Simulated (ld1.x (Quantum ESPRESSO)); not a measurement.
# Indium: generating and testing a TM potential

Task: generate the file, and judge it by its errors in other configurations, its logarithmic derivatives, its ghosts and its cutoff.

Program: ld1.x (Quantum ESPRESSO) 7.5. Reference atom: PBEsol, scalar-relativistic, spherical and spin-unpolarised. All values are calculated.

### Step 1. The design

The settings as typed:

```
element                        : indium (In, Z = 49)
type                           : norm-conserving Troullier–Martins (Kleinman–Bylander form)
frozen core                    : [Ar] 3d10
valence charge                 : 21
reference configuration        : 4s2 4p6 4d10 5s2 5p1
partial waves                  : 4s (bound): rc 1.15 bohr; 4p (bound): rc 1.25 bohr; 4d (bound): rc 1.60 bohr
occupied shells without a wave : 5p, 5s
local potential                : the d channel
core correction                : Bessel-smoothed model core inside 1.00 bohr
```

The outer shells as boxes (Hund's rule for the drawing; the calculation is spin-unpolarised):

```
[Ar] core
3d [↑↓][↑↓][↑↓][↑↓][↑↓]
4s [↑↓]
4p [↑↓][↑↓][↑↓]
4d [↑↓][↑↓][↑↓][↑↓][↑↓]
5s [↑↓]
5p [↑ ][  ][  ]
```

The nodes and maxima of the atom's own shells, from an earlier all-electron run, set the scale for the radii.

All-electron outer shells of the reference configuration (PBEsol, scalar-relativistic, ld1.x):

```json
{"shell": "3p", "level (eV)": "-648.82", "outermost node (bohr)": "0.14", "outermost maximum (bohr)": "0.31"}
{"shell": "3d", "level (eV)": "-432.69", "outermost node (bohr)": "–", "outermost maximum (bohr)": "0.26"}
{"shell": "4s", "level (eV)": "-119.51", "outermost node (bohr)": "0.41", "outermost maximum (bohr)": "0.77"}
{"shell": "4p", "level (eV)": "-78.02", "outermost node (bohr)": "0.42", "outermost maximum (bohr)": "0.82"}
{"shell": "4d", "level (eV)": "-18.59", "outermost node (bohr)": "0.40", "outermost maximum (bohr)": "0.94"}
{"shell": "5s", "level (eV)": "-8.25", "outermost node (bohr)": "1.02", "outermost maximum (bohr)": "2.16"}
{"shell": "5p", "level (eV)": "-2.52", "outermost node (bohr)": "1.14", "outermost maximum (bohr)": "2.85"}
```

### Step 2. The generation run

The input, In.in:

```
 &input
   title='In', zed=49., rel=1, dft='PBESOL', iswitch=3,
   config='[Kr] 4d10 5s2 5p1',
   nld=3, rlderiv=1.75, eminld=-11.0, emaxld=5.0, deld=0.04
 /
 &inputp
   pseudotype=2, tm=.true., lloc=2,
   nlcc=.true., new_core_ps=.true., rcore=1.00,
   file_pseudopw='In.UPF', file_wfcaegen='ae.wfc', file_wfcncgen='nc.wfc', file_beta='beta', file_chi='chi'
 /
3
4S  1  0   2.00   0.00  1.15  1.15  0.0
4P  2  1   6.00   0.00  1.25  1.25  0.0
4D  3  2  10.00   0.00  1.60  1.60  0.0
 &test
   configts(1)='4s2 4p6 4d10 5s2 5p1'
 /
```

Launch:

```
$ ld1.x < In.in > In.out
```

The output, In.out (without the banner and most projector matrices):

```text
     Program LD1 v.7.5
     --------------------------- All-electron run ----------------------------

     In
     scalar relativistic calculation

     atomic number is 49.00
     dft =PBESOL   lsd =0 sic =0 latt =0  beta=0.20 tr2=1.0E-14
     Exchange-correlation= PBESOL
                           (   1   4  10   8   0   0   0)
     mesh =1241 r(mesh) = 100.30140 a.u. xmin = -7.00 dx = 0.01250
     1 Ry =  13.60569312 eV, c = 137.03599908

     n l     nl                  e(Ry)          e(Ha)          e(eV)
     1 0     1S 1( 2.00)     -2038.8152     -1019.4076    -27739.4935
     2 0     2S 1( 2.00)      -305.2883      -152.6441     -4153.6584
     2 1     2P 1( 6.00)      -274.0597      -137.0298     -3728.7720
     3 0     3S 1( 2.00)       -57.9122       -28.9561      -787.9358
     3 1     3P 1( 6.00)       -47.6874       -23.8437      -648.8199
     4 0     4S 1( 2.00)        -8.7835        -4.3917      -119.5056
     4 1     4P 1( 6.00)        -5.7343        -2.8671       -78.0186
     3 2     3D 1(10.00)       -31.8022       -15.9011      -432.6907
     4 2     4D 1(10.00)        -1.3664        -0.6832       -18.5910
     5 0     5S 1( 2.00)        -0.6067        -0.3034        -8.2552
     5 1     5P 1( 1.00)        -0.1851        -0.0926        -2.5184

     final scf error:  8.1E-15 reached in  27 iterations

     Etot =  -11757.921599 Ry,   -5878.960800 Ha, -159974.673041 eV

     Ekin =   12254.582321 Ry,    6127.291161 Ha,  166732.086414 eV
     Encl =  -28435.918271 Ry,  -14217.959136 Ha, -386890.377672 eV
     Eh   =    4736.999629 Ry,    2368.499814 Ha,   64450.163273 eV
     Exc  =    -313.585278 Ry,    -156.792639 Ha,   -4266.545055 eV

     normalization and overlap integrals

     s(1S/1S) =  1.000000  <r> =   0.0297  <r2> =    0.0012  r(max) =   0.0192
     s(2S/2S) =  1.000000  <r> =   0.1286  <r2> =    0.0195  r(max) =   0.1090
     s(2P/2P) =  1.000000  <r> =   0.1122  <r2> =    0.0154  r(max) =   0.0870
     s(3S/3S) =  1.000000  <r> =   0.3488  <r2> =    0.1392  r(max) =   0.3153
     s(3P/3P) =  1.000000  <r> =   0.3473  <r2> =    0.1400  r(max) =   0.3075
     s(4S/4S) =  1.000000  <r> =   0.8479  <r2> =    0.8144  r(max) =   0.7658
     s(4P/4P) =  1.000000  <r> =   0.9219  <r2> =    0.9730  r(max) =   0.8152
     s(3D/3D) =  1.000000  <r> =   0.3245  <r2> =    0.1251  r(max) =   0.2581
     s(4D/4D) =  1.000000  <r> =   1.1839  <r2> =    1.6866  r(max) =   0.9354
     s(5S/5S) =  1.000000  <r> =   2.6031  <r2> =    7.7877  r(max) =   2.1612
     s(5P/5P) =  1.000000  <r> =   3.7012  <r2> =   16.2566  r(max) =   2.8453

     ------------------------ End of All-electron run ------------------------

     --------------------- Generating NC pseudopotential ---------------------

      Generating local pot.: lloc=2, matching radius rcloc =   1.6000

      Computing core charge for nlcc:

       r > 1.01 : true rho core
      Core charge pseudized with two Bessel functions
      Integrated core pseudo-charge :   4.54

      Wfc   4S  rcut= 1.142  Using Troullier-Martins method

      Wfc   4P  rcut= 1.263  Using Troullier-Martins method

     ------------------- End of pseudopotential generation -------------------

     [... the all-electron block is printed once more ...]


     Computing logarithmic derivative in   1.75848
     Computing logarithmic derivative in   1.75848
     Computing the partial wave expansion
     R is outside the sphere for l=    0 j= 0.00
     R is outside the sphere for l=    1 j= 0.00
       no projector for channel:   2

     ---------------------- Testing the pseudopotential ----------------------

     In
     scalar relativistic calculation

     atomic number is 49.00   valence charge is 21.00
     dft =PBESOL   lsd =0 sic =0 latt =0  beta=0.20 tr2=1.0E-14
     mesh =1241 r(mesh) = 100.30140 xmin = -7.00 dx = 0.01250

     n l     nl             e AE (Ry)        e PS (Ry)    De AE-PS (Ry)
     1 0     4S   1( 2.00)       -8.78350       -8.78353        0.00003
     2 1     4P   1( 6.00)       -5.73426       -5.73429        0.00003
     3 2     4D   1(10.00)       -1.36641       -1.36642        0.00001
     2 0     5S   1( 2.00)       -0.60675       -0.63093        0.02418  !
     3 1     5P   1( 1.00)       -0.18510       -0.18585        0.00075

     eps = 4.3E-15  iter = 21

     Etot =  -11757.921599 Ry,   -5878.960800 Ha, -159974.673041 eV
     Etotps =  -384.889808 Ry,    -192.444904 Ha,   -5236.692618 eV

     Ekin =     137.026019 Ry,      68.513009 Ha,    1864.333958 eV
     Encl =    -826.328900 Ry,    -413.164450 Ha,  -11242.777436 eV
     Ehrt =     322.917367 Ry,     161.458684 Ha,    4393.514601 eV
     Ecxc =     -39.114038 Ry,     -19.557019 Ha,    -532.173602 eV
     (Ecc =      -3.799217 Ry,      -1.899609 Ha,     -51.690984 eV)
     Epseu=      20.609745 Ry,      10.304872 Ha,     280.409859 eV

     ---------------------- End of pseudopotential test ----------------------
```

Run time: 1.6 s. Hardware: 1 thread of Neoverse-V1, shared host. This counts the later configuration tests of the new file too.

All-electron and pseudo partial waves u(r) = r·R(r), from the program's wave files:

| r (bohr) | 4p AE | 4p PS |
| --- | --- | --- |
| 0.080 | 0.4004 | 0.0252 |
| 0.160 | -0.2472 | 0.0989 |
| 0.240 | -0.6467 | 0.2152 |
| 0.320 | -0.5156 | 0.3649 |
| 0.400 | -0.1038 | 0.5358 |
| 0.480 | 0.3542 | 0.7126 |
| 0.560 | 0.7348 | 0.8788 |
| 0.640 | 0.9968 | 1.0173 |
| 0.720 | 1.1428 | 1.1141 |
| 0.800 | 1.1942 | 1.1602 |
| 0.880 | 1.1772 | 1.1550 |
| 0.960 | 1.1153 | 1.1055 |
| 1.040 | 1.0273 | 1.0245 |
| 1.120 | 0.9269 | 0.9265 |
| 1.200 | 0.8233 | 0.8233 |
| 1.280 | 0.7226 | 0.7226 |
| 1.360 | 0.6283 | 0.6283 |
| 1.440 | 0.5422 | 0.5422 |
| 1.520 | 0.4651 | 0.4651 |
| 1.600 | 0.3969 | 0.3969 |
| 1.680 | 0.3375 | 0.3375 |
| 1.760 | 0.2859 | 0.2859 |
| 1.840 | 0.2416 | 0.2416 |
| 1.920 | 0.2037 | 0.2037 |
| 2.000 | 0.1713 | 0.1713 |
| 2.080 | 0.1438 | 0.1438 |

### Step 3. Transferability test

The input, In.test.in:

```
 &input
   title='In', zed=49., rel=1, dft='PBESOL', iswitch=2,
   config='[Kr] 4d10 5s2 5p1'
 /
 &test
   file_pseudo='In.UPF', nconf=8,
   configts(1)='4s2 4p6 4d10 5s2 5p1',
   configts(2)='4s2 4p6 4d10 5s2 5p0',
   configts(3)='4s2 4p6 4d10 5s1 5p0',
   configts(4)='4s2 4p6 4d10 5s0 5p0',
   configts(5)='4s2 4p5 4d10 5s2 5p1',
   configts(6)='4s2 4p6 4d10 5s0 5p3',
   configts(7)='4s2 4p6 4d10 5s2 5p0.5',
   configts(8)='4s2 4p6 4d10 5s1 5p2'
 /
```

Launch:

```
$ ld1.x < In.test.in > In.test.out
```

In.test.out, the pseudopotential blocks:

```text
     ---------------------- Testing the pseudopotential ----------------------

     In
     scalar relativistic calculation

     atomic number is 49.00   valence charge is 21.00
     dft =PBESOL   lsd =0 sic =0 latt =0  beta=0.20 tr2=1.0E-14
     mesh =1241 r(mesh) = 100.30140 xmin = -7.00 dx = 0.01250

     n l     nl             e AE (Ry)        e PS (Ry)    De AE-PS (Ry)
     1 0     4S   1( 2.00)       -8.78350       -8.78353        0.00003
     2 1     4P   1( 6.00)       -5.73426       -5.73429        0.00003
     3 2     4D   1(10.00)       -1.36641       -1.36642        0.00001
     2 0     5S   1( 2.00)       -0.60675       -0.63093        0.02418  !
     3 1     5P   1( 1.00)       -0.18510       -0.18585        0.00075

     eps = 1.7E-15  iter = 19

     Etot =  -11757.921599 Ry,   -5878.960800 Ha, -159974.673041 eV
     Etotps =  -384.889811 Ry,    -192.444906 Ha,   -5236.692656 eV

     Ekin =     137.026016 Ry,      68.513008 Ha,    1864.333928 eV
     Encl =    -826.328902 Ry,    -413.164451 Ha,  -11242.777455 eV
     Ehrt =     322.917368 Ry,     161.458684 Ha,    4393.514619 eV
     Ecxc =     -39.114038 Ry,     -19.557019 Ha,    -532.173603 eV
     (Ecc =      -3.799217 Ry,      -1.899609 Ha,     -51.690984 eV)
     Epseu=      20.609744 Ry,      10.304872 Ha,     280.409856 eV

     ---------------------- End of pseudopotential test ----------------------

     ---------------------- Testing the pseudopotential ----------------------

     In
     [...]
     n l     nl             e AE (Ry)        e PS (Ry)    De AE-PS (Ry)
     1 0     4S   1( 2.00)       -9.33442       -9.34832        0.01390  !
     2 1     4P   1( 6.00)       -6.28550       -6.29925        0.01374  !
     3 2     4D   1(10.00)       -1.91630       -1.92975        0.01345  !
     2 0     5S   1( 2.00)       -1.10129       -1.14977        0.04847  !
     3 1     5P   1( 0.00)       -0.61861       -0.64735        0.02874  !

     eps = 1.7E-15  iter = 13

     Etot =  -11757.527606 Ry,   -5878.763803 Ha, -159969.312486 eV
     Etotps =  -384.482050 Ry,    -192.241025 Ha,   -5231.144786 eV
     dEtot_ae =       0.393994 Ry
     dEtot_ps =       0.407761 Ry,   Delta E=      -0.013767 Ry

     [...]
     ---------------------- End of pseudopotential test ----------------------

     ---------------------- Testing the pseudopotential ----------------------

     In
     [...]
     n l     nl             e AE (Ry)        e PS (Ry)    De AE-PS (Ry)
     1 0     4S   1( 2.00)      -10.11342      -10.15350        0.04008  !
     2 1     4P   1( 6.00)       -7.06445       -7.10248        0.03803  !
     3 2     4D   1(10.00)       -2.68521       -2.72058        0.03537  !
     2 0     5S   1( 1.00)       -1.74067       -1.82653        0.08586  !
     3 1     5P   1( 0.00)       -1.18630       -1.24952        0.06322  !

     eps = 7.0E-15  iter = 22

     Etot =  -11756.110718 Ry,   -5878.055359 Ha, -159950.034744 eV
     Etotps =  -382.998518 Ry,    -191.499259 Ha,   -5210.960298 eV
     dEtot_ae =       1.810881 Ry
     dEtot_ps =       1.891293 Ry,   Delta E=      -0.080412 Ry

     [...]
     ---------------------- End of pseudopotential test ----------------------

     ---------------------- Testing the pseudopotential ----------------------

     In
     [...]
     n l     nl             e AE (Ry)        e PS (Ry)    De AE-PS (Ry)
     1 0     4S   1( 2.00)      -10.96246      -11.03277        0.07031  !
     2 1     4P   1( 6.00)       -7.91259       -7.97833        0.06574  !
     3 2     4D   1(10.00)       -3.51844       -3.57894        0.06049  !
     2 0     5S   1( 0.00)       -2.42095       -2.55244        0.13149  !
     3 1     5P   1( 0.00)       -1.79888       -1.90657        0.10768  !

     eps = 7.3E-15  iter = 12

     Etot =  -11754.033226 Ry,   -5877.016613 Ha, -159921.769025 eV
     Etotps =  -380.812642 Ry,    -190.406321 Ha,   -5181.219941 eV
     dEtot_ae =       3.888373 Ry
     dEtot_ps =       4.077169 Ry,   Delta E=      -0.188796 Ry

     [...]
     ---------------------- End of pseudopotential test ----------------------

     ---------------------- Testing the pseudopotential ----------------------

     In
     [...]
     n l     nl             e AE (Ry)        e PS (Ry)    De AE-PS (Ry)
     1 0     4S   1( 2.00)       -9.94951       -9.95199        0.00249
     2 1     4P   1( 5.00)       -6.87281       -6.87460        0.00178
     3 2     4D   1(10.00)       -2.41703       -2.41632       -0.00071
     2 0     5S   1( 2.00)       -1.29194       -1.33803        0.04609  !
     3 1     5P   1( 1.00)       -0.74993       -0.76214        0.01221  !

     eps = 5.1E-15  iter = 16

     Etot =  -11751.636855 Ry,   -5875.818427 Ha, -159889.164737 eV
     Etotps =  -378.599667 Ry,    -189.299833 Ha,   -5151.110881 eV
     dEtot_ae =       6.284744 Ry
     dEtot_ps =       6.290144 Ry,   Delta E=      -0.005400 Ry

     [...]
     ---------------------- End of pseudopotential test ----------------------

     ---------------------- Testing the pseudopotential ----------------------

     In
     [...]
     n l     nl             e AE (Ry)        e PS (Ry)    De AE-PS (Ry)
     1 0     4S   1( 2.00)       -9.02051       -9.03922        0.01872  !
     2 1     4P   1( 6.00)       -5.97105       -5.98710        0.01606  !
     3 2     4D   1(10.00)       -1.59346       -1.60539        0.01193  !
     2 0     5S   1( 0.00)       -0.74305       -0.77569        0.03264  !
     3 1     5P   1( 3.00)       -0.28320       -0.27998       -0.00322

     eps = 7.3E-15  iter = 17

     Etot =  -11757.038695 Ry,   -5878.519348 Ha, -159962.660526 eV
     Etotps =  -383.946953 Ry,    -191.973476 Ha,   -5223.864418 eV
     dEtot_ae =       0.882904 Ry
     dEtot_ps =       0.942858 Ry,   Delta E=      -0.059955 Ry

     [...]
     ---------------------- End of pseudopotential test ----------------------

     ---------------------- Testing the pseudopotential ----------------------

     In
     [...]
     n l     nl             e AE (Ry)        e PS (Ry)    De AE-PS (Ry)
     1 0     4S   1( 2.00)       -9.04137       -9.04826        0.00688  !
     2 1     4P   1( 6.00)       -5.99229       -5.99912        0.00684  !
     3 2     4D   1(10.00)       -1.62408       -1.63076        0.00668  !
     2 0     5S   1( 2.00)       -0.84173       -0.87667        0.03493  !
     3 1     5P   1( 0.50)       -0.39024       -0.40338        0.01314  !

     eps = 3.2E-15  iter = 15

     Etot =  -11757.778948 Ry,   -5878.889474 Ha, -159972.732176 eV
     Etotps =  -384.743788 Ry,    -192.371894 Ha,   -5234.705905 eV
     dEtot_ae =       0.142651 Ry
     dEtot_ps =       0.146023 Ry,   Delta E=      -0.003373 Ry

     [...]
     ---------------------- End of pseudopotential test ----------------------

     ---------------------- Testing the pseudopotential ----------------------

     In
     [...]
     n l     nl             e AE (Ry)        e PS (Ry)    De AE-PS (Ry)
     1 0     4S   1( 2.00)       -8.90746       -8.91633        0.00886  !
     2 1     4P   1( 6.00)       -5.85817       -5.86578        0.00761  !
     3 2     4D   1(10.00)       -1.48557       -1.49126        0.00569  !
     2 0     5S   1( 1.00)       -0.67969       -0.70798        0.02829  !
     3 1     5P   1( 2.00)       -0.23782       -0.23604       -0.00178

     eps = 6.1E-15  iter = 22

     Etot =  -11757.489661 Ry,   -5878.744830 Ha, -159968.796224 eV
     Etotps =  -384.430987 Ry,    -192.215493 Ha,   -5230.450032 eV
     dEtot_ae =       0.431938 Ry
     dEtot_ps =       0.458824 Ry,   Delta E=      -0.026886 Ry

     [...]
     ---------------------- End of pseudopotential test ----------------------
```

Energies count from the reference configuration 4s2 4p6 4d10 5s2 5p1; the error is all-electron less pseudo.

```tsv
valence configuration	charge	ΔE all-electron (eV)	error AE − PS (meV)
4s2 4p6 4d10 5s2 5p0	+1	5.361	-187
4s2 4p6 4d10 5s1 5p0	+2	24.638	-1094
4s2 4p6 4d10 5s0 5p0	+3	52.904	-2569
4s2 4p5 4d10 5s2 5p1	+1	85.508	-73
4s2 4p6 4d10 5s0 5p3	0	12.013	-816
4s2 4p6 4d10 5s2 5p0.5	+0.5	1.941	-46
4s2 4p6 4d10 5s1 5p2	0	5.877	-366
```

### Step 4. Does it scatter like the atom?

Taken from the files of the generation run. The phase is arctan(r·u′/u) with u = r·R, unwrapped, with energies in Ry. A pole is an energy at which the radial function vanishes at the test radius. The pseudo phase is shifted by a multiple of π to meet the all-electron one at the reference energy. Levels narrower than the energy grid can be missing from the poles. The last column is the largest difference on the grid between −1 and +1 Ry.

| channel | radius (bohr) | reference (Ry) | poles AE | poles PS | window around the reference with phases within 0.05 rad (Ry) | largest difference near zero (rad) |
| --- | --- | --- | --- | --- | --- | --- |
| s | 1.76 | -8.78 | -8.58 | -8.58 | below -0.7 | 0.231 |
| p | 1.76 | -5.73 | -5.35 | -5.35 | below 1.9 | 0.013 |
| d | 1.76 | -1.37 | -0.33 | -0.33 | below 4.6 | 0.003 |

Phases (rad) along the scan:

| E (Ry) | s AE | s PS | p AE | p PS |
| --- | --- | --- | --- | --- |
| -11.00 | 1.349 | 1.349 | 1.374 | 1.374 |
| -10.52 | 1.332 | 1.333 | 1.367 | 1.367 |
| -10.04 | 1.304 | 1.304 | 1.358 | 1.359 |
| -9.56 | 1.238 | 1.238 | 1.349 | 1.349 |
| -9.08 | 0.746 | 0.746 | 1.337 | 1.337 |
| -8.60 | -1.560 | -1.560 | 1.323 | 1.323 |
| -8.12 | -1.690 | -1.690 | 1.303 | 1.303 |
| -7.64 | -1.733 | -1.733 | 1.274 | 1.275 |
| -7.16 | -1.758 | -1.758 | 1.226 | 1.226 |
| -6.68 | -1.777 | -1.777 | 1.116 | 1.117 |
| -6.20 | -1.794 | -1.794 | 0.572 | 0.573 |
| -5.72 | -1.811 | -1.811 | -1.324 | -1.324 |
| -5.24 | -1.828 | -1.829 | -1.603 | -1.603 |
| -4.76 | -1.847 | -1.848 | -1.688 | -1.687 |
| -4.28 | -1.869 | -1.869 | -1.733 | -1.732 |
| -3.80 | -1.893 | -1.895 | -1.765 | -1.765 |
| -3.32 | -1.923 | -1.925 | -1.793 | -1.792 |
| -2.84 | -1.958 | -1.962 | -1.819 | -1.818 |
| -2.36 | -2.003 | -2.010 | -1.845 | -1.845 |
| -1.88 | -2.062 | -2.073 | -1.875 | -1.874 |
| -1.40 | -2.142 | -2.161 | -1.908 | -1.908 |
| -0.92 | -2.255 | -2.291 | -1.948 | -1.948 |
| -0.44 | -2.423 | -2.493 | -1.998 | -1.999 |
| 0.04 | -2.682 | -2.816 | -2.062 | -2.065 |
| 0.52 | -3.059 | -3.270 | -2.150 | -2.156 |
| 1.00 | -3.495 | -3.724 | -2.275 | -2.288 |
| 1.48 | -3.857 | -4.045 | -2.464 | -2.489 |
| 1.96 | -4.102 | -4.246 | -2.751 | -2.801 |
| 2.44 | -4.262 | -4.377 | -3.152 | -3.231 |
| 2.92 | -4.370 | -4.466 | -3.580 | -3.665 |
| 3.40 | -4.446 | -4.531 | -3.912 | -3.982 |
| 3.88 | -4.503 | -4.582 | -4.132 | -4.188 |
| 4.36 | -4.547 | -4.622 | -4.277 | -4.322 |
| 4.84 | -4.582 | -4.657 | -4.376 | -4.414 |

### Step 5. Cutoff and ghost test in a Bessel basis

This step uses the generator's waves and projectors in a separate script. Basis: spherical Bessel functions vanishing at 20 bohr, q² up to the cutoff; potential fixed at the reference.

All-electron valence levels (Ry): 4s -8.7835, 5s -0.6068, 4p -5.7343, 5p -0.1851, 4d -1.3664. The lowest levels of each channel (Ry) by cutoff; the last column sums, over occupied levels, occupation times the distance from the level at 400 Ry. A positive value at high cutoff is not a bound level.

| cutoff (Ry) | s #1 | s #2 | p #1 | p #2 | d #1 | f #1 | Σ f·Δε (mRy) |
| --- | --- | --- | --- | --- | --- | --- | --- |
| 8 | -7.9087 | -0.4836 | -2.9056 | -0.0597 | 0.0215 | 0.1005 | 33021.7 |
| 18 | -8.2901 | -0.6125 | -5.1496 | -0.1447 | -0.3906 | 0.1005 | 14330.6 |
| 30 | -8.4519 | -0.6151 | -5.6897 | -0.1807 | -0.9212 | 0.1005 | 5419.9 |
| 50 | -8.7376 | -0.6259 | -5.7192 | -0.1857 | -1.3260 | 0.1005 | 596.9 |
| 70 | -8.7565 | -0.6268 | -5.7299 | -0.1857 | -1.3646 | 0.1005 | 106.3 |
| 110 | -8.7763 | -0.6297 | -5.7339 | -0.1858 | -1.3663 | 0.1005 | 20.8 |
| 140 | -8.7823 | -0.6307 | -5.7341 | -0.1858 | -1.3664 | 0.1005 | 3.8 |
| 160 | -8.7824 | -0.6307 | -5.7343 | -0.1858 | -1.3664 | 0.1005 | 2.8 |
| 200 | -8.7832 | -0.6309 | -5.7343 | -0.1858 | -1.3664 | 0.1005 | 0.9 |
| 260 | -8.7835 | -0.6309 | -5.7343 | -0.1858 | -1.3664 | 0.1005 | 0.1 |
| 400 | -8.7835 | -0.6309 | -5.7343 | -0.1858 | -1.3664 | 0.1005 | 0.0 |

The sum stays within 10 mRy from 140 Ry and within 1 mRy from 200 Ry. The sum leaves out empty levels, which can need more. Ghost test: no level below the all-electron spectrum of its channel (s, p, d, f tested).

### Step 6. Results

```
                                                quantity                                value
               cutoffs for 10 and 1 mRy, occupied levels                    140 Ry and 200 Ry
                                            bound ghosts                           none found
                       largest miss of a reference level                         329 meV (5s)
                            largest test error (AE − PS)  -2569 meV, for 4s2 4p6 4d10 5s0 5p0
largest phase difference near zero energy, channels read                            0.231 rad
```

Already in the reference configuration the 5s level is off by 329 meV; it has no partial wave or projector of its own. By total energies transferability is poor: the largest error is 2569 meV on 52.9 eV, for 4s2 4p6 4d10 5s0 5p0. That test lies far up in energy; among those under 40 eV, nearer to bonding, the largest error is 1094 meV. By its cutoff, 140 Ry for the looser tolerance, it is very hard. The slowest occupied level is 4s: taken alone it needs 180 Ry to come within 1 mRy, against 120 Ry for 5s. The Bessel-basis test finds no level below the valence levels. Of the channels read, s scatters worst near zero energy, by up to 0.23 rad. These are tests on the free atom; a crystal test is still owed.
